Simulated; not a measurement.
# TiSi3O8: the cell at several levels of theory

Aim: relax TiSi3O8 in the rutile host structure with PBE, r2SCAN and PBEsol and see how far the functionals disagree on the cell. This is a trial cell built on a prototype, not taken from a measured structure, and it needn't be the compound's ground state.

The runs shown are made with an electronic-structure code. PAW datasets, plane waves, zero pressure. The calculation is spin-unpolarised, and the structure need not be a phase that has been made.

## Step 1: The structure to begin with

This is the cell as the run starts from it, not yet at rest; its lengths are not the crystal's.

It is orthorhombic, Cmmm (No. 65); conventional cell a = 6.449 Å, b = 6.449 Å, c = 6.139 Å, 10.64 Å³ an atom. Si has 6 O at 1.97–1.98 Å; O has 2 Si at 1.97–1.98 Å and 1 Ti at 1.98 Å; O has 3 Si at 1.97–1.98 Å; Ti has 6 O at 1.97–1.98 Å.

As a file:

```xyz
12
Lattice="3.2245 -3.2245 0.0000 3.2245 3.2245 0.0000 0.0000 0.0000 6.1394" Properties=species:S:1:pos:R:3 pbc="T T T"
Si    3.2245    0.0000    1.5349
Si    0.0000    0.0000    0.0000
O     1.2513    0.0000    1.5349
O     5.1977    0.0000    1.5349
O     3.2245   -1.2513    0.0000
O     3.2245    1.2513    0.0000
Si    3.2245    0.0000    4.6046
Ti    0.0000    0.0000    3.0697
O     1.2513    0.0000    4.6046
O     5.1977    0.0000    4.6046
O     3.2245   -1.2513    3.0697
O     3.2245    1.2513    3.0697
```

## Step 2: Relaxing with PBE

Contents of input.yaml:

```yaml
crystal:
  lattice:
    - [3.22451119, -3.22451119, 0.0]
    - [3.22451119, 3.22451119, 0.0]
    - [0.0, 0.0, 6.13944615]
  atoms:
    - { symbol: Si, position: [0.5, 0.5, 0.25] }
    - { symbol: Si, position: [0.0, 0.0, 0.0] }
    - { symbol: O, position: [0.1940277, 0.1940277, 0.25] }
    - { symbol: O, position: [0.8059723, 0.8059723, 0.25] }
    - { symbol: O, position: [0.6940277, 0.3059723, 0.0] }
    - { symbol: O, position: [0.3059723, 0.6940277, 0.0] }
    - { symbol: Si, position: [0.5, 0.5, 0.75] }
    - { symbol: Ti, position: [0.0, 0.0, 0.5] }
    - { symbol: O, position: [0.1940277, 0.1940277, 0.75] }
    - { symbol: O, position: [0.8059723, 0.8059723, 0.75] }
    - { symbol: O, position: [0.6940277, 0.3059723, 0.5] }
    - { symbol: O, position: [0.3059723, 0.6940277, 0.5] }
kpoints:
  mp_grid: { grid: [6, 6, 4] }
hamiltonian:
  xc: pbe
scf:
  occupations: { method: fermi_dirac, width: 0.02 }
relax:
  f_tol: 0.005
  cell: {}
output:
  write_density: true
  write_potential: true
  elf: true
  volumetric_format: npy
```

Output:

```text
Engine: dft, x86_64-unknown-linux-gnu
Pseudopotentials: kind: paw
Pseudopotential: Si, paw, valence charge 4, recommended cutoff 420 eV (normal), Si.paw
Pseudopotential: O, paw, valence charge 6, recommended cutoff 420 eV (normal), O.paw
Pseudopotential: Ti, paw, valence charge 12, recommended cutoff 420 eV (normal), Ti.paw
Functional definition: PBE
  parameter kappa = 0.804
  parameter beta = 0.06672455060314922
  exchange = pbe_x(kappa = kappa, mu = beta*pi^2/3)
  correlation = pbe_c(beta = beta)
Crystal: 12 atoms, lattice volume = 127.669 Å³
Basis set: ecut = 420 eV, 2501 PW (Γ), exchange–correlation on 64×64×90 points (8 copies of the dense FFT grid, shifted against one another)
Bands: 48, of which v1, the nominal top of the filled ones, is band 36 counted from 1 (35 counted from 0)
Symmetry: 8 space group operations
Space group: Cmmm (ITA 65), of the structure as read, at distance tolerance 5.0e-5 Å
k-points: 39 of 144
Non-local potential: Si, projectors of the file, l = 0: 2, l = 1: 2, l = 2: 2
Non-local potential: O, projectors of the file, l = 0: 2, l = 1: 2, l = 2: 1
Non-local potential: Ti, projectors of the file, l = 0: 3, l = 1: 2, l = 2: 3, l = 3: 1
PAW form: soft (Blöchl's): semilocal exchange-correlation on the pseudo side does not see the compensation charge
PAW one-centre angular grid: Si, 110 points (default); XC on 64 Gauss nodes
PAW one-centre angular grid: O, 110 points (default); XC on 64 Gauss nodes
PAW one-centre angular grid: Ti, 590 points (default); XC on 64 Gauss nodes
Initial density: superposition of atomic densities (neutral atoms: chi_scale 0, normalization atom), corrected by the library's trained network
Initial wavefunctions: pseudopotential atomic-orbital guess
Functional: x = pbe(κ = 0.804, μ = 0.2195149727645171), c = pbe(β = 0.06672455060314922)
SCF iter   1: F=—  HF=-8954.326858 eV  |F-HF|=—  |Δ(HF+E_count)|=         —  Δρ=3.82e-3  dr2=1.41e-2  ethr=1.77e-3  ⟨swp⟩=6.0  Hψ=8077  notcnv=0  defer=9
preconditioner: auto → Resta (q_TF=auto, 2.480 Å⁻¹)  ε∞=5.5  [insulator: Δε(μ)=1.473 eV  Ē_g=12.339 eV  σ=0.020 eV  W_gap=1.00  n_scr=36 (ndim 8)  ℏωp=26.3 eV  f_vac=0.000  D(μ)=0.00/eV (n_scr^D=0)  ε∞_Penn≈5.5]
SCF iter   2: F=—  HF=-8954.327085 eV  |F-HF|=—  |Δ(HF+E_count)|=   2.28e-4  Δρ=2.10e-3  dr2=5.19e-3  ethr=1.96e-5  ⟨swp⟩=2.0  Hψ=2819  notcnv=0  defer=233
SCF iter   3: F=—  HF=-8954.327416 eV  |F-HF|=—  |Δ(HF+E_count)|=   3.30e-4  Δρ=3.44e-4  dr2=1.46e-4  ethr=7.21e-6  ⟨swp⟩=2.4  Hψ=2831  notcnv=0  defer=233
SCF iter   4: F=—  HF=-8954.327325 eV  |F-HF|=—  |Δ(HF+E_count)|=   9.10e-5  Δρ=9.53e-5  dr2=9.75e-6  ethr=2.02e-7  ⟨swp⟩=2.1  Hψ=2631  notcnv=0  defer=233
SCF iter   5: F=—  HF=-8954.327589 eV  |F-HF|=—  |Δ(HF+E_count)|=   2.64e-4  Δρ=2.89e-5  dr2=9.50e-7  ethr=1.35e-8  ⟨swp⟩=2.5  Hψ=3062  notcnv=0  defer=233
SCF iter   6: F=-8954.327589 eV  HF=-8954.327589 eV  |F-HF|=8.93e-9  |Δ(HF+E_count)|=   4.91e-7  Δρ=5.65e-6  dr2=3.07e-8  ethr=1.39e-10  ⟨swp⟩=9.0  Hψ=12149  notcnv=0
SCF 1 converged in 6 iterations: F = -8954.327589 eV  dr2 = 3.07e-8
relax step   1: F+E_penalty+E_count = -8954.32758942 eV  Δ(F+E_penalty+E_count) = +0.000e0 eV  max|allowed force component| = 2.584e0 eV/Å  Δτ_max = 0.0000 Å  P = -34.446 GPa  Ω = 127.669 Å³  (6 SCF iters, dr2 threshold 1.00e-7 eV, accepted)
[... from here on, the SCF cycles and remarks between the steps are left out ...]
relax step   2: F+E_penalty+E_count = -8957.16597323 eV  Δ(F+E_penalty+E_count) = -2.838e0 eV  max|allowed force component| = 1.664e0 eV/Å  Δτ_max = 0.0544 Å  P = -22.995 GPa  Ω = 115.944 Å³  energy of the carried Pulay correction = +5.643e-2 eV  (6 SCF iters, dr2 threshold 1.20e-6 eV, accepted)
relax step   3: F+E_penalty+E_count = -8958.44156524 eV  Δ(F+E_penalty+E_count) = -1.276e0 eV  max|allowed force component| = 4.008e-1 eV/Å  Δτ_max = 0.0610 Å  P = +3.360 GPa  Ω = 103.311 Å³  energy of the carried Pulay correction = +1.237e-1 eV  (6 SCF iters, dr2 threshold 1.20e-6 eV, accepted)
relax step   4: F+E_penalty+E_count = -8958.45210994 eV  Δ(F+E_penalty+E_count) = -1.054e-2 eV  max|allowed force component| = 2.810e-1 eV/Å  Δτ_max = 0.0148 Å  P = -0.047 GPa  Ω = 104.530 Å³  energy of the carried Pulay correction = +1.169e-1 eV  (6 SCF iters, dr2 threshold 1.20e-6 eV, accepted)
relax step   5: F+E_penalty+E_count = -8958.45663023 eV  Δ(F+E_penalty+E_count) = -4.520e-3 eV  max|allowed force component| = 3.507e-2 eV/Å  Δτ_max = 0.0086 Å  P = -0.132 GPa  Ω = 104.622 Å³  energy of the carried Pulay correction = +1.163e-1 eV  (6 SCF iters, dr2 threshold 1.20e-6 eV, accepted)
relax step   6: F+E_penalty+E_count = -8958.45709408 eV  Δ(F+E_penalty+E_count) = -4.638e-4 eV  max|allowed force component| = 9.222e-3 eV/Å  Δτ_max = 0.0015 Å  P = +0.065 GPa  Ω = 104.586 Å³  energy of the carried Pulay correction = +1.166e-1 eV  (6 SCF iters, dr2 threshold 4.37e-7 eV, accepted)
relax step   7: F+E_penalty+E_count = -8958.45685559 eV  Δ(F+E_penalty+E_count) = +2.385e-4 eV  max|allowed force component| = 1.932e-3 eV/Å  Δτ_max = 0.0006 Å  P = -0.003 GPa  Ω = 104.637 Å³  energy of the carried Pulay correction = +1.163e-1 eV  (6 SCF iters, accepted)
relax step   8: F+E_penalty+E_count = -8958.41511764 eV  Δ(F+E_penalty+E_count) = +4.174e-2 eV  max|allowed force component| = 3.300e-3 eV/Å  Δτ_max = 0.0000 Å  P = -0.836 GPa  Ω = 104.637 Å³  stress off target by 8.75e-1 GPa  SCF on the basis re-selected at this cell (its energy is not comparable with the rows above)  (6 SCF iters)
relax step   9: F+E_penalty+E_count = -8958.41814346 eV  Δ(F+E_penalty+E_count) = -3.026e-3 eV  max|allowed force component| = 1.047e-2 eV/Å  Δτ_max = 0.0014 Å  P = +0.064 GPa  Ω = 104.269 Å³  energy of the carried Pulay correction = +2.151e-3 eV  (6 SCF iters, dr2 threshold 1.20e-6 eV, accepted)
relax step  10: F+E_penalty+E_count = -8958.41802749 eV  Δ(F+E_penalty+E_count) = +1.160e-4 eV  max|allowed force component| = 1.597e-3 eV/Å  Δτ_max = 0.0003 Å  P = -0.001 GPa  Ω = 104.292 Å³  energy of the carried Pulay correction = +2.021e-3 eV  (6 SCF iters, accepted)
relax step  11: F+E_penalty+E_count = -8958.41599168 eV  Δ(F+E_penalty+E_count) = +2.036e-3 eV  max|allowed force component| = 1.660e-3 eV/Å  Δτ_max = 0.0000 Å  P = -0.027 GPa  Ω = 104.292 Å³  stress off target by 3.21e-2 GPa  SCF on the basis re-selected at this cell (its energy is not comparable with the rows above)  (8 SCF iters)
basis re-selected at this cell: Δ(F+E_penalty+E_count) = +2.036e-3 eV, ΔP = -0.027 GPa vs the last step (what re-selecting the basis moved, of the pressure what is left beyond the Pulay correction that the steps carried, after the strain that the cell walked since its last selection, with what the two solves' SCF thresholds leave and, on support functions, any second-order correction that the steps lacked; it is no measure of the basis error at this ecutwfc). This SCF's stress stands 3.21e-2 GPa from its target on what of the cell is left free (relax.cell.stress_tol is 5.00e-2 GPa) and its largest allowed force component is 1.66e-3 eV/Å (relax.f_tol is 5.00e-3 eV/Å): within both
SCF converged after 8 iterations
Free energy (F): -8958.415992 eV
Harris-Foulkes:  -8958.415992 eV  (|F-HF|=1.82e-12)
Internal energy: -8958.415992 eV  (E = F + TS)
E sigma→0 (E₀):  -8958.415992 eV
Fermi energy:    10.595013 eV
--- Per-component energies (eV) ---
  E_band       = -116.084805
  E_kinetic    = 1836.614741
  E_local      = -3505.717855  (includes V_loc(G=0)·N_el)
  E_nonlocal   = 450.565569
  E_hartree    = 1298.126686
  E_xc         = -862.014529
  E_vxc        = -1028.497075  (∫ρ·V_xc dr)
  E_paw        = -3852.299288  (= ΣΔE_a)
  E_vpaw       = -465.323899  (= ΣTr[D̂ρ^β])
  E_aug_tail   = 0.020343  (compensation charges beyond the density's cutoff)
  E_ewald      = -4323.711658
  E_smearing   = -0.000000  (= −TS)
  E_closure    = -0.000000  (closes the sum)
  Σ components = -8958.415992   (vs F -8958.415992, Δ=0.00e0)
--- Forces (eV/Å), atoms counted from 1 ---
  atom   1  Si    -0.00000000     0.00000000    -0.00021765
  atom   2  Si     0.00000000    -0.00000000     0.00000000
  atom   3  O     -0.00166044    -0.00000000    -0.00052362
  atom   4  O      0.00166044     0.00000000    -0.00052362
  atom   5  O      0.00000000    -0.00095424    -0.00000000
  atom   6  O     -0.00000000     0.00095424     0.00000000
  atom   7  Si     0.00000000    -0.00000000     0.00021765
  atom   8  Ti    -0.00000000    -0.00000000     0.00000000
  atom   9  O     -0.00166044    -0.00000000     0.00052362
  atom  10  O      0.00166044     0.00000000     0.00052362
  atom  11  O     -0.00000000    -0.00090761    -0.00000000
  atom  12  O      0.00000000     0.00090761     0.00000000
  max |Σ_I F_I| component: 6.94e-18 eV/Å
--- Stress (GPa, compression-positive) ---
       -0.026685      -0.000000       0.000000
       -0.000000      -0.032150       0.000000
        0.000000       0.000000      -0.022919
  P = ⅓ Tr σ = -0.0273 GPa (-0.273 kbar)
--- Band table (eV; the first three rows and the last of 39) ---
  k-point 0: bands = ["-47.5196", "-23.9904", "-23.8314", "-23.6728", "-11.4962", "-9.3978", "-8.8606", "-8.5462", "-8.3345", "-8.2674", "-8.2344", "-7.5122", "-0.3894", "0.8418", "3.0365", "3.3413", "3.4938", "3.9701", "4.0918", "4.2456", "4.3334", "4.7677", "4.8197", "5.0297", "5.4653", "6.0586", "6.7978", "6.9331", "6.9430", "7.0035", "7.4943", "7.6574", "8.1385", "8.9693", "9.0626", "9.7168", "11.4931", "12.6400", "12.6887", "14.4349", "14.7506", "15.5644", "17.4310", "18.1157", "18.2642", "19.9310", "20.4025", "21.2001"]
[... 3 lines left out ...]
--- Relaxed structure (9 steps of the walk, 9 accepted, 2 SCFs on fresh bases) ---
  F+E_penalty+E_count = -8958.41599168 eV   max|allowed force component| = 1.660e-3 eV/Å   (the final SCF, on the basis selected at the relaxed cell)
  cell:  # Å, volume = 104.2915 Å³
    - [3.041712772043056, -3.092959264659953, 0.0]
    - [3.041712772043056, 3.092959264659953, 0.0]
    - [0.0, 0.0, 5.542767226817078]
  atoms:
    - { symbol: Si, position: [0.5, 0.5, 0.24445114822062283] }
    - { symbol: Si, position: [-1.2048516986972304e-19, 5.0435652503604816e-20, -1.7917144760160243e-19] }
    - { symbol: O, position: [0.19994540866019778, 0.19994540866019778, 0.23260658022737418] }
    - { symbol: O, position: [0.8000545913398022, 0.8000545913398022, 0.23260658022737418] }
    - { symbol: O, position: [0.6935194236020269, 0.3064805763979731, -1.7917144760160243e-19] }
    - { symbol: O, position: [0.3064805763979731, 0.6935194236020269, -1.7917144760160243e-19] }
    - { symbol: Si, position: [0.5, 0.5, 0.7555488517793774] }
    - { symbol: Ti, position: [-1.2048516986972294e-19, 5.043565250360492e-20, 0.5000000000000001] }
    - { symbol: O, position: [0.19994540866019778, 0.19994540866019778, 0.7673934197726261] }
    - { symbol: O, position: [0.8000545913398022, 0.8000545913398022, 0.7673934197726261] }
    - { symbol: O, position: [0.6813282137294501, 0.31867178627054993, 0.5000000000000001] }
    - { symbol: O, position: [0.31867178627054993, 0.6813282137294501, 0.5000000000000001] }
```

It took 9.8 s on 1 × NVIDIA H100 80GB HBM3 with 2 threads of AMD EPYC 7R13 (Zen 3), shared host; peak host memory 1.3 GiB.

Ionic steps:

```csv
step,energy change (meV/atom),largest force (eV/Å),pressure (GPa),volume (Å³/atom)
1,0.0,2.5842,-34.45,10.639
2,-236.5,1.6638,-23.00,9.662
3,-342.8,0.4008,3.36,8.609
4,-343.7,0.2810,-0.05,8.711
5,-344.1,0.0351,-0.13,8.719
6,-344.1,0.0092,0.06,8.715
7,-344.1,0.0019,0.00,8.720
8,-340.6,0.0033,-0.84,8.720
9,-340.9,0.0105,0.06,8.689
10,-340.9,0.0016,0.00,8.691
11,-340.7,0.0017,-0.03,8.691
```

Steps 8, 11 solve the same cell on a plane-wave basis chosen anew, so the energy can jump there without a move.

The table lists every geometry solved, with passes on a fresh basis, whose energies don't compare exactly with the rows above.

```
                       before  after    change
                a (Å)   6.449  6.083   -5.67 %
                b (Å)   6.449  6.186   -4.08 %
                c (Å)   6.139  5.543   -9.72 %
     volume (Å³/atom)  10.639  8.691  -18.31 %
shortest distance (Å)   1.973  1.773  -10.17 %
          space group    Cmmm   Cmmm      same
```

The maps below are laid out on this run's own conventional cell (a, b, c = 6.083, 6.186, 5.543 Å).

Density in a lattice plane of the grid's cell (edges 6.08 and 5.54 Å, at 0.000 of the third edge), which holds Si and O and Ti.

Values in e/Å³, 10 rows by 12 columns:
```
 0.27  0.67  1.17  0.78  0.28  0.28  0.37  0.28  0.28  0.78  1.17  0.67
 0.35  1.29  5.87  4.86  0.93  0.30  0.10  0.30  0.93  4.86  5.87  1.29
 0.32  0.98  4.33  3.22  0.71  0.28  0.13  0.28  0.71  3.22  4.33  0.98
 4.22  1.76  0.56  0.36  0.18  0.28  0.42  0.28  0.18  0.36  0.56  1.76
10.03  5.11  0.23  0.08  0.09  0.24  0.38  0.24  0.09  0.08  0.23  5.11
 4.22  1.76  0.56  0.36  0.18  0.28  0.42  0.28  0.18  0.36  0.56  1.76
 0.32  0.98  4.33  3.22  0.71  0.28  0.13  0.28  0.71  3.22  4.33  0.98
 0.35  1.29  5.87  4.86  0.93  0.30  0.10  0.30  0.93  4.86  5.87  1.29
 0.27  0.67  1.17  0.78  0.28  0.28  0.37  0.28  0.28  0.78  1.17  0.67
 0.05  0.24  0.31  0.15  0.10  0.22  0.34  0.22  0.10  0.15  0.31  0.24
```
Columns run along the first of these edges and rows up along the second, over one cell in 12 and 10 even steps from the bottom left corner. Atoms in the plane (fractional): Si at (0.50, 0.24), Si at (0.00, 0.00), O at (0.20, 0.23), O at (0.80, 0.23), Si at (0.50, 0.76), Ti at (0.00, 0.50), O at (0.20, 0.77), O at (0.80, 0.77).

ELF in the same plane.

Ten even steps from '0' (0.00) to '9' (0.84):
```
124665320011211002356642
148999863212221236899984
258987898521112589878985
148853799731313799735884
037976899621212699867973
114899985311111358999841
664367631112221113676346
367312100011211000121376
026400000011111000000462
367312100011211000121376
664367631112221113676346
114899985311111358999841
037976899621212699867973
148853799731313799735884
258987898521112589878985
148999863212221236899984
124665320011211002356642
511221000011111000012211
```
Columns run along the first of these edges and rows up along the second, over one cell in 24 and 18 even steps from the bottom left corner. Atoms in the plane (fractional): Si at (0.50, 0.24), Si at (0.00, 0.00), O at (0.20, 0.23), O at (0.80, 0.23), Si at (0.50, 0.76), Ti at (0.00, 0.50), O at (0.20, 0.77), O at (0.80, 0.77).

Both are smooth fields of the valence electrons: close to the nuclei they are not physical.

The highest ELF values outside the cores: 0.86 on the O–Si line, 0.7 Å from O; 0.86 beside O, off the lines to its neighbours, 0.6 Å from O.

(Continued in part 2 of 3.)
